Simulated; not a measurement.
# SbP3: a trial structure relaxed, part 2 of 2

Aim: relax SbP3 from this start, BiF3 (D0_3) type (Fm-3m, No. 225), and see where it ends.

DFT PBE, scalar-relativistic, plane waves, PAW.

## (4) The relaxation

Contents of input.yaml:

```yaml
crystal:
  lattice:
    - [0.0, 3.2973629826, 3.2973629826]
    - [3.2973629826, 0.0, 3.2973629826]
    - [3.2973629826, 3.2973629826, 0.0]
  atoms:
    - { symbol: Sb, position: [0.0, 0.0, 0.0] }
    - { symbol: P, position: [0.5, 0.5, 0.5] }
    - { symbol: P, position: [0.25, 0.25, 0.25] }
    - { symbol: P, position: [0.75, 0.75, 0.75] }
basis:
  ecutwfc: 420
kpoints:
  mp_grid: { grid: [12, 12, 12] }
hamiltonian:
  xc: pbe
scf:
  occupations: { method: gaussian, width: 0.1 }
output:
  forces: true
  stress: true
  eigenvalues: true
relax:
  adjacent_minimum: "off"
  f_tol: 0.01
  max_steps: 80
  cell: { stress_tol: 0.05 }
```

Started as:

```sh
$ dft run input.yaml --threads 1 --pin off --max-ram 2560MiB --backend cpu --events-out ev --progress --plain --runs-dir out
```

What it wrote:

```text
Warning: RAYON_NUM_THREADS=1 ignored (pool sized by the plan → 1); use --threads N
Engine: dft, aarch64-unknown-linux-gnu
Pseudopotentials: kind: paw
Pseudopotential: Sb, paw, valence charge 15, recommended cutoff 420 eV (normal), Sb.paw
Pseudopotential: P, paw, valence charge 5, recommended cutoff 420 eV (normal), P.paw
Functional definition: PBE
  parameter kappa = 0.804
  parameter beta = 0.06672455060314922
  exchange = pbe_x(kappa = kappa, mu = beta*pi^2/3)
  correlation = pbe_c(beta = beta)
Crystal: 4 atoms, lattice volume = 71.702 Å³
Basis set: ecut = 420 eV, 1411 PW (Γ), exchange–correlation on 64×64×64 points (8 copies of the dense FFT grid, shifted against one another)
Bands: 19, of which v1, the nominal top of the filled ones, is band 15 counted from 1 (14 counted from 0)
Symmetry: 48 space group operations
Space group: Fm-3m (ITA 225), of the structure as read, at distance tolerance 4.2e-5 Å
k-points: 72 of 1728
Non-local potential: Sb, projectors of the file, l = 0: 2, l = 1: 2, l = 2: 2, l = 3: 2
Non-local potential: P, projectors of the file, l = 0: 2, l = 1: 2, l = 2: 2
PAW form: soft (Blöchl's): semilocal exchange-correlation on the pseudo side does not see the compensation charge
PAW one-centre angular grid: Sb, 590 points (default); XC on 64 Gauss nodes
PAW one-centre angular grid: P, 110 points (default); XC on 64 Gauss nodes
Initial density: superposition of atomic densities (neutral atoms: chi_scale 0, normalization atom), corrected by the library's trained network
Initial wavefunctions: pseudopotential atomic-orbital guess
Functional: x = pbe(κ = 0.804, μ = 0.2195149727645171), c = pbe(β = 0.06672455060314922)
SCF iter   1: F=—  HF=-8748.842884 eV  |F-HF|=—  |Δ(HF+E_count)|=         —  Δρ=2.38e-3  dr2=7.69e-3  ethr=1.77e-3  ⟨swp⟩=7.7  Hψ=8038  notcnv=0
preconditioner: auto → Kerker (q_TF=auto, 2.360 Å⁻¹)  [metal: Δε(μ)=0.007 eV  Ē_g=7.677 eV  σ=0.100 eV  W_gap=0.04  n_scr=14 (ndim 8)  ℏωp=19.6 eV  f_vac=0.000  D(μ)=2.85/eV (n_scr^D=14)]
SCF iter   2: F=—  HF=-8748.841234 eV  |F-HF|=—  |Δ(HF+E_count)|=   1.65e-3  Δρ=8.80e-4  dr2=6.52e-4  ethr=2.56e-5  ⟨swp⟩=2.6  Hψ=3023  notcnv=0
SCF iter   3: F=—  HF=-8748.841336 eV  |F-HF|=—  |Δ(HF+E_count)|=   1.02e-4  Δρ=3.16e-4  dr2=4.13e-5  ethr=2.17e-6  ⟨swp⟩=2.1  Hψ=1689  notcnv=0
SCF iter   4: F=—  HF=-8748.841365 eV  |F-HF|=—  |Δ(HF+E_count)|=   2.90e-5  Δρ=7.57e-5  dr2=2.86e-6  ethr=1.38e-7  ⟨swp⟩=2.5  Hψ=2429  notcnv=0
SCF iter   5: F=—  HF=-8748.841366 eV  |F-HF|=—  |Δ(HF+E_count)|=   5.29e-7  Δρ=1.92e-5  dr2=1.83e-7  ethr=9.52e-9  ⟨swp⟩=2.4  Hψ=2110  notcnv=0
SCF iter   6: F=-8748.841366 eV  HF=-8748.841366 eV  |F-HF|=4.73e-11  |Δ(HF+E_count)|=   6.70e-8  Δρ=2.36e-6  dr2=2.46e-9  ethr=3.33e-10  ⟨swp⟩=6.8  Hψ=6358  notcnv=0
SCF 1 converged in 6 iterations: F = -8748.841366 eV  dr2 = 2.46e-9
relax step   1: F+E_penalty+E_count = -8748.84136587 eV  Δ(F+E_penalty+E_count) = +0.000e0 eV  max|allowed force component| = 2.891e-18 eV/Å  Δτ_max = 0.0000 Å  P = -0.664 GPa  Ω = 71.702 Å³  (6 SCF iters, dr2 threshold 1.00e-7 eV, accepted)
Crystal: 4 atoms, lattice volume = 70.624 Å³
Initial density: handed on by an earlier stage of this run
Initial wavefunctions: those handed on with the density
iter 1 solved again at ethr=4.36e-7 eV; its pass at ethr=3.10e-3 eV (dr2=1.31e-4 eV) is discarded
SCF iter   1: F=—  HF=-8748.841809 eV  |F-HF|=—  |Δ(HF+E_count)|=         —  Δρ=4.14e-4  dr2=1.42e-4  ethr=4.36e-7  ⟨swp⟩=2.2  Hψ=9682  notcnv=0
preconditioner: auto → Kerker (q_TF=auto, 2.365 Å⁻¹)  [metal: Δε(μ)=0.011 eV  Ē_g=7.758 eV  σ=0.100 eV  W_gap=0.06  n_scr=14 (ndim 8)  ℏωp=19.8 eV  f_vac=0.000  D(μ)=2.91/eV (n_scr^D=26)]
SCF iter   2: F=—  HF=-8748.841790 eV  |F-HF|=—  |Δ(HF+E_count)|=   1.87e-5  Δρ=2.38e-4  dr2=3.87e-5  ethr=4.36e-7  ⟨swp⟩=1.5  Hψ=1434  notcnv=0
SCF iter   3: F=—  HF=-8748.841791 eV  |F-HF|=—  |Δ(HF+E_count)|=   9.88e-7  Δρ=4.94e-5  dr2=1.07e-6  ethr=1.29e-7  ⟨swp⟩=2.0  Hψ=1946  notcnv=0
SCF iter   4: F=-8748.841792 eV  HF=-8748.841792 eV  |F-HF|=2.69e-8  |Δ(HF+E_count)|=   4.99e-7  Δρ=1.32e-5  dr2=8.09e-8  ethr=1.33e-9  ⟨swp⟩=6.4  Hψ=6299  notcnv=0
SCF 2 converged in 4 iterations: F = -8748.841792 eV  dr2 = 8.09e-8
relax step   2: F+E_penalty+E_count = -8748.84179190 eV  Δ(F+E_penalty+E_count) = -4.260e-4 eV  max|allowed force component| = 1.955e-17 eV/Å  Δτ_max = 0.0000 Å  P = +0.624 GPa  Ω = 70.624 Å³  energy of the carried Pulay correction = +2.371e-4 eV  (4 SCF iters, dr2 threshold 4.00e-7 eV, accepted)
Crystal: 4 atoms, lattice volume = 71.142 Å³
iter 1 solved again at ethr=1.17e-7 eV; its pass at ethr=3.10e-3 eV (dr2=3.51e-5 eV) is discarded
SCF iter   1: F=—  HF=-8748.842673 eV  |F-HF|=—  |Δ(HF+E_count)|=         —  Δρ=1.95e-4  dr2=3.30e-5  ethr=1.17e-7  ⟨swp⟩=3.0  Hψ=9474  notcnv=0
preconditioner: auto → Kerker (q_TF=auto, 2.363 Å⁻¹)  [metal: Δε(μ)=0.011 eV  Ē_g=7.720 eV  σ=0.100 eV  W_gap=0.06  n_scr=14 (ndim 8)  ℏωp=19.7 eV  f_vac=0.000  D(μ)=2.84/eV (n_scr^D=14)]
SCF iter   2: F=—  HF=-8748.842669 eV  |F-HF|=—  |Δ(HF+E_count)|=   4.11e-6  Δρ=1.08e-4  dr2=7.83e-6  ethr=1.10e-7  ⟨swp⟩=1.6  Hψ=1479  notcnv=0
SCF iter   3: F=-8748.842669 eV  HF=-8748.842669 eV  |F-HF|=5.72e-8  |Δ(HF+E_count)|=   1.35e-7  Δρ=2.51e-5  dr2=3.24e-7  ethr=1.33e-9  ⟨swp⟩=5.4  Hψ=6932  notcnv=0
SCF 3 converged in 3 iterations: F = -8748.842669 eV  dr2 = 3.24e-7
relax step   3: F+E_penalty+E_count = -8748.84266864 eV  Δ(F+E_penalty+E_count) = -8.767e-4 eV  max|allowed force component| = 4.250e-17 eV/Å  Δτ_max = 0.0000 Å  P = -0.007 GPa  Ω = 71.142 Å³  energy of the carried Pulay correction = +1.227e-4 eV  (3 SCF iters, dr2 threshold 4.00e-7 eV, accepted)
Initial wavefunctions: pseudopotential atomic-orbital guess (no wavefunctions were taken with the density)
iter 1 solved again at ethr=7.86e-8 eV; its pass at ethr=3.10e-3 eV (dr2=2.36e-5 eV) is discarded
SCF iter   1: F=—  HF=-8748.842559 eV  |F-HF|=—  |Δ(HF+E_count)|=         —  Δρ=2.57e-5  dr2=3.29e-7  ethr=7.86e-8  ⟨swp⟩=3.9  Hψ=12421  notcnv=0
preconditioner: auto → Kerker (q_TF=auto, 2.363 Å⁻¹)  [metal: Δε(μ)=0.011 eV  Ē_g=7.720 eV  σ=0.100 eV  W_gap=0.06  n_scr=14 (ndim 8)  ℏωp=19.7 eV  f_vac=0.000  D(μ)=2.83/eV (n_scr^D=14)]
SCF iter   2: F=—  HF=-8748.842559 eV  |F-HF|=—  |Δ(HF+E_count)|=   5.89e-9  Δρ=1.63e-5  dr2=1.25e-7  ethr=1.10e-9  ⟨swp⟩=1.8  Hψ=1886  notcnv=0
SCF iter   3: F=—  HF=-8748.842559 eV  |F-HF|=—  |Δ(HF+E_count)|=   5.44e-8  Δρ=2.48e-6  dr2=4.20e-9  ethr=4.17e-10  ⟨swp⟩=2.0  Hψ=2060  notcnv=0
SCF iter   4: F=—  HF=-8748.842559 eV  |F-HF|=—  |Δ(HF+E_count)|=  4.02e-10  Δρ=4.55e-7  dr2=1.07e-10  ethr=1.40e-11  ⟨swp⟩=2.7  Hψ=2359  notcnv=0
SCF iter   5: F=-8748.842559 eV  HF=-8748.842559 eV  |F-HF|=7.28e-12  |Δ(HF+E_count)|=  3.82e-11  Δρ=8.46e-8  dr2=4.08e-12  ethr=1.00e-12  ⟨swp⟩=6.4  Hψ=6419  notcnv=0
SCF 4 converged in 5 iterations: F = -8748.842559 eV  dr2 = 4.08e-12
relax step   4: F+E_penalty+E_count = -8748.84255877 eV  Δ(F+E_penalty+E_count) = +1.099e-4 eV  max|allowed force component| = 4.134e-17 eV/Å  Δτ_max = 0.0000 Å  P = -0.008 GPa  Ω = 71.142 Å³  stress off target by 8.48e-3 GPa  SCF on the basis re-selected at this cell (its energy is not comparable with the rows above)  (5 SCF iters)
basis re-selected at this cell: Δ(F+E_penalty+E_count) = +1.099e-4 eV, ΔP = -0.002 GPa vs the last step (what re-selecting the basis moved, of the pressure what is left beyond the Pulay correction that the steps carried, after the strain that the cell walked since its last selection, with what the two solves' SCF thresholds leave and, on support functions, any second-order correction that the steps lacked; it is no measure of the basis error at this ecutwfc). This SCF's stress stands 8.48e-3 GPa from its target on what of the cell is left free (relax.cell.stress_tol is 5.00e-2 GPa) and its largest allowed force component is 4.13e-17 eV/Å (relax.f_tol is 1.00e-2 eV/Å): within both
SCF converged after 5 iterations
Free energy (F): -8748.842559 eV
Harris-Foulkes:  -8748.842559 eV  (|F-HF|=7.28e-12)
Internal energy: -8748.828390 eV  (E = F + TS)
E sigma→0 (E₀):  -8748.835475 eV
Entropy (-TS):   -0.014168 eV (-3.542 meV/atom)
Fermi energy:    11.023857 eV
--- Per-component energies (eV) ---
  E_band       = -80.841685
  E_kinetic    = 412.075734
  E_local      = -1686.861052  (includes V_loc(G=0)·N_el)
  E_nonlocal   = 463.471751
  E_hartree    = 761.606555
  E_xc         = -320.968607
  E_vxc        = -276.391733  (∫ρ·V_xc dr)
  E_paw        = -6282.869019  (= ΣΔE_a)
  E_vpaw       = -516.349545  (= ΣTr[D̂ρ^β])
  E_aug_tail   = 0.000009  (compensation charges beyond the density's cutoff)
  E_ewald      = -2095.283760
  E_smearing   = -0.014168  (= −TS)
  E_closure    = -0.000000  (closes the sum)
  Σ components = -8748.842559   (vs F -8748.842559, Δ=0.00e0)
--- Forces (eV/Å), atoms counted from 1 ---
  atom   1  Sb    -0.00000000     0.00000000    -0.00000000
  atom   2  P      0.00000000    -0.00000000     0.00000000
  atom   3  P      0.00000000     0.00000000     0.00000000
  atom   4  P     -0.00000000    -0.00000000    -0.00000000
  max |Σ_I F_I| component: 3.47e-18 eV/Å
--- Stress (GPa, compression-positive) ---
       -0.008481      -0.000000      -0.000000
       -0.000000      -0.008481       0.000000
       -0.000000       0.000000      -0.008481
  P = ⅓ Tr σ = -0.0085 GPa (-0.085 kbar)
--- Band table (eV; the first three rows and the last of 72) ---
  k-point 0: bands = ["-18.3816", "-18.3816", "-18.3816", "-18.3756", "-18.3756", "-3.8190", "2.6704", "3.3774", "6.4004", "7.5551", "7.5551", "7.5551", "7.6418", "7.6418", "7.6418", "8.7773", "8.7773", "8.7773", "14.0793"]
  k-point 1: bands = ["-18.3816", "-18.3815", "-18.3815", "-18.3756", "-18.3756", "-3.7503", "2.5627", "3.2291", "5.9981", "6.8650", "7.1252", "7.1252", "8.1702", "8.1702", "8.6497", "8.6497", "8.7858", "9.3385", "14.3541"]
  k-point 2: bands = ["-18.3817", "-18.3812", "-18.3812", "-18.3756", "-18.3756", "-3.5444", "2.1454", "2.9089", "5.2699", "6.7790", "6.7790", "6.8223", "8.1907", "8.1907", "8.9692", "8.9692", "9.9604", "10.7216", "15.0846"]
  k-point 71: bands = ["-18.3811", "-18.3811", "-18.3783", "-18.3762", "-18.3749", "0.0415", "0.0415", "0.1290", "0.4856", "7.0050", "7.0050", "7.0313", "7.6055", "11.7587", "11.9201", "12.5293", "12.5293", "14.2051", "14.4965"]
--- Relaxed structure (3 steps of the walk, 3 accepted, 1 SCFs on fresh bases) ---
  F+E_penalty+E_count = -8748.84255877 eV   max|allowed force component| = 4.134e-17 eV/Å   (the final SCF, on the basis selected at the relaxed cell)
  cell:  # Å, volume = 71.1418 Å³
    - [-2.8024546180925747e-34, 3.288755914930317, 3.288755914930317]
    - [3.288755914930317, -4.0762976263164716e-34, 3.288755914930317]
    - [3.288755914930317, 3.288755914930317, -1.7833802115134566e-34]
  atoms:
    - { symbol: Sb, position: [-3.959260383346785e-34, 2.986836315749994e-34, 2.398619098206232e-34] }
    - { symbol: P, position: [0.4999999999999999, 0.4999999999999999, 0.4999999999999999] }
    - { symbol: P, position: [0.24999999999999994, 0.24999999999999994, 0.24999999999999994] }
    - { symbol: P, position: [0.7499999999999999, 0.7499999999999999, 0.7499999999999999] }
```

It took 22 s on 1 thread of Arm Neoverse V2, shared host; peak memory 0.38 GiB.

Relaxation path:

| step | E - E(step 1) (eV/cell) | largest force component (eV/Å) | pressure (GPa) | volume (Å³) |
| --- | --- | --- | --- | --- |
| 1 | 0.0000 | 0.0000 | -0.66 | 71.70 |
| 2 | -0.0004 | 0.0000 | 0.62 | 70.62 |
| 3 | -0.0013 | 0.0000 | -0.01 | 71.14 |
| 4 | -0.0012 | 0.0000 | -0.01 | 71.14 |

Step 1 is the start. Step 4 repeats the geometry before it on a plane-wave basis chosen anew for that cell, so its energy need not be comparable with the rows above.

Lengths and angles in the start's conventional setting:

|  | before | after | change |
| --- | --- | --- | --- |
| a (Å) | 6.595 | 6.578 | -0.3 % |
| b (Å) | 6.595 | 6.578 | -0.3 % |
| c (Å) | 6.595 | 6.578 | -0.3 % |
| volume (Å³/atom) | 17.93 | 17.79 | -0.8 % |
| shortest distance (Å) | 2.856 | 2.848 | -0.3 % |
| space group (0.01 Å) | Fm-3m | Fm-3m | same |

The run keeps the 48 symmetry operations of the start, so it could not have lowered the symmetry.

## (5) Variant: ecutwfc 36.7 Ry, mp_grid.grid [15, 15, 15]

Contents of input.yaml:

```yaml
crystal:
  lattice:
    - [0.0, 3.2887559149, 3.2887559149]
    - [3.2887559149, 0.0, 3.2887559149]
    - [3.2887559149, 3.2887559149, 0.0]
  atoms:
    - { symbol: Sb, position: [0.0, 0.0, 0.0] }
    - { symbol: P, position: [0.5, 0.5, 0.5] }
    - { symbol: P, position: [0.25, 0.25, 0.25] }
    - { symbol: P, position: [0.75, 0.75, 0.75] }
basis:
  ecutwfc: "36.7 Ry"
kpoints:
  mp_grid: { grid: [15, 15, 15] }
hamiltonian:
  xc: pbe
scf:
  occupations: { method: gaussian, width: 0.1 }
output:
  forces: true
  eigenvalues: true
  stress: true
```

Started as:

```sh
$ dft run input.yaml --threads 1 --pin off --max-ram 2560MiB --backend cpu --events-out ev --progress --plain --runs-dir out
```

What it wrote:

```text
Warning: RAYON_NUM_THREADS=1 ignored (pool sized by the plan → 1); use --threads N
[... 9 set-up lines as earlier in the session ...]
Crystal: 4 atoms, lattice volume = 71.142 Å³
Basis set: ecut = 499.3289376138798 eV, 1807 PW (Γ), exchange–correlation on 72×72×72 points (8 copies of the dense FFT grid, shifted against one another)
Bands: 19, of which v1, the nominal top of the filled ones, is band 15 counted from 1 (14 counted from 0)
[... 1 set-up line as earlier in the session ...]
Space group: Fm-3m (ITA 225), of the structure as read, at distance tolerance 4.1e-5 Å
k-points: 120 of 3375
[... 8 set-up lines as earlier in the session ...]
SCF iter   1: F=—  HF=-8748.865615 eV  |F-HF|=—  |Δ(HF+E_count)|=         —  Δρ=2.68e-3  dr2=9.90e-3  ethr=1.77e-3  ⟨swp⟩=7.7  Hψ=13461  notcnv=0
preconditioner: auto → Kerker (q_TF=auto, 2.363 Å⁻¹)  [metal: Δε(μ)=0.006 eV  Ē_g=7.723 eV  σ=0.100 eV  W_gap=0.03  n_scr=14 (ndim 8)  ℏωp=19.7 eV  f_vac=0.000  D(μ)=2.47/eV (n_scr^D=14)]
SCF iter   2: F=—  HF=-8748.863505 eV  |F-HF|=—  |Δ(HF+E_count)|=   2.11e-3  Δρ=9.79e-4  dr2=8.99e-4  ethr=3.30e-5  ⟨swp⟩=2.4  Hψ=4396  notcnv=0
SCF iter   3: F=—  HF=-8748.863560 eV  |F-HF|=—  |Δ(HF+E_count)|=   5.55e-5  Δρ=3.24e-4  dr2=4.22e-5  ethr=3.00e-6  ⟨swp⟩=2.3  Hψ=3032  notcnv=0
SCF iter   4: F=—  HF=-8748.863587 eV  |F-HF|=—  |Δ(HF+E_count)|=   2.68e-5  Δρ=6.75e-5  dr2=2.54e-6  ethr=1.41e-7  ⟨swp⟩=2.4  Hψ=3774  notcnv=0
SCF iter   5: F=—  HF=-8748.863587 eV  |F-HF|=—  |Δ(HF+E_count)|=   2.98e-7  Δρ=2.01e-5  dr2=2.36e-7  ethr=8.46e-9  ⟨swp⟩=2.7  Hψ=4053  notcnv=0
SCF iter   6: F=-8748.863587 eV  HF=-8748.863587 eV  |F-HF|=1.26e-10  |Δ(HF+E_count)|=   3.02e-8  Δρ=2.42e-6  dr2=2.50e-9  ethr=3.33e-10  ⟨swp⟩=7.0  Hψ=11063  notcnv=0
SCF 1 converged in 6 iterations: F = -8748.863587 eV  dr2 = 2.50e-9
SCF converged after 6 iterations
Free energy (F): -8748.863587 eV
Harris-Foulkes:  -8748.863587 eV  (|F-HF|=1.26e-10)
Internal energy: -8748.851380 eV  (E = F + TS)
E sigma→0 (E₀):  -8748.857484 eV
Entropy (-TS):   -0.012207 eV (-3.052 meV/atom)
Fermi energy:    11.022138 eV
--- Per-component energies (eV) ---
  E_band       = -80.968836
  E_kinetic    = 411.838863
  E_local      = -1686.564652  (includes V_loc(G=0)·N_el)
  E_nonlocal   = 463.429005
  E_hartree    = 761.565111
  E_xc         = -320.884319
  E_vxc        = -276.297120  (∫ρ·V_xc dr)
  E_paw        = -6282.951629  (= ΣΔE_a)
  E_vpaw       = -516.504656  (= ΣTr[D̂ρ^β])
  E_aug_tail   = 0.000001  (compensation charges beyond the density's cutoff)
  E_ewald      = -2095.283760
  E_smearing   = -0.012207  (= −TS)
  E_closure    = 0.000000  (closes the sum)
  Σ components = -8748.863587   (vs F -8748.863587, Δ=0.00e0)
--- Forces (eV/Å), atoms counted from 1 ---
  atom   1  Sb    -0.00000000     0.00000000     0.00000000
  atom   2  P      0.00000000     0.00000000     0.00000000
  atom   3  P      0.00000000     0.00000000     0.00000000
  atom   4  P     -0.00000000     0.00000000    -0.00000000
  max |Σ_I F_I| component: 3.47e-18 eV/Å
--- Stress (GPa, compression-positive) ---
       -0.712470       0.000000      -0.000000
        0.000000      -0.712470       0.000000
       -0.000000       0.000000      -0.712470
  P = ⅓ Tr σ = -0.7125 GPa (-7.125 kbar)
--- Band table (eV; the first three rows and the last of 120) ---
  k-point 0: bands = ["-18.3848", "-18.3848", "-18.3848", "-18.3786", "-18.3786", "-3.8221", "2.6588", "3.3778", "6.3956", "7.5491", "7.5491", "7.5491", "7.6424", "7.6424", "7.6424", "8.7732", "8.7732", "8.7732", "14.0782"]
  k-point 1: bands = ["-18.3848", "-18.3847", "-18.3847", "-18.3786", "-18.3786", "-3.7781", "2.5913", "3.2820", "6.1247", "6.9485", "7.2063", "7.2063", "8.0521", "8.0521", "8.5400", "8.6858", "8.6858", "9.1391", "14.2560"]
  k-point 2: bands = ["-18.3848", "-18.3845", "-18.3845", "-18.3786", "-18.3786", "-3.6464", "2.3536", "3.0330", "5.5559", "6.7660", "6.8995", "6.8995", "8.3178", "8.3178", "8.7026", "8.7026", "9.4873", "10.1075", "14.7480"]
  k-point 119: bands = ["-18.3845", "-18.3840", "-18.3815", "-18.3793", "-18.3780", "-0.1645", "-0.0439", "0.1980", "0.7468", "6.4602", "7.1861", "7.2851", "7.7650", "11.5646", "11.8337", "12.3025", "12.6915", "13.9693", "14.5250"]
```

Run time: 10 s. Hardware: 1 thread of Arm Neoverse V2, shared host; peak memory 0.45 GiB.

| run | ending | energy change | pressure (GPa) | gap (eV) | force (eV/Å) | cycles | time |
| --- | --- | --- | --- | --- | --- | --- | --- |
| step 4 | converged | 0 | 0.0 | 0.00 | 0.00 | - | 22 s |
| variant | converged | -5.3 meV/atom | -0.7 | 0.00 | 0.00 | 6 | 10 s |

Changing the cutoff and k-point mesh moves the energy by -5.3 meV/atom, and the pressure goes from 0.0 to -0.7 GPa. More than one kind of setting changed, and this run alone doesn't tell their shares apart.

## (6) Results

The summary covers parts 1 to 2. Changes of volume or cell count from the first structure of part 1.

Formation energies count from the elements, computed with the same settings in runs not shown here.

| quantity | value |
| --- | --- |
| cell (conventional) | a = 6.578 Å, b = 6.578 Å, c = 6.578 Å, α = 90.00°, β = 90.00°, γ = 90.00° |
| space group | Fm-3m (No. 225) |
| volume | 17.79 Å³/atom |
| gap on the mesh | none (metal) |
| formation energy from the elements | +0.669 eV/atom |

What this shows: The space group stayed Fm-3m, and from the first guess the volume went from 22.72 to 17.79 Å³/atom. The formation energy of +0.67 eV/atom is positive, so the elements lie lower than this structure; another structure of the compound can lie lower. Spin-orbit coupling is left out for Sb.
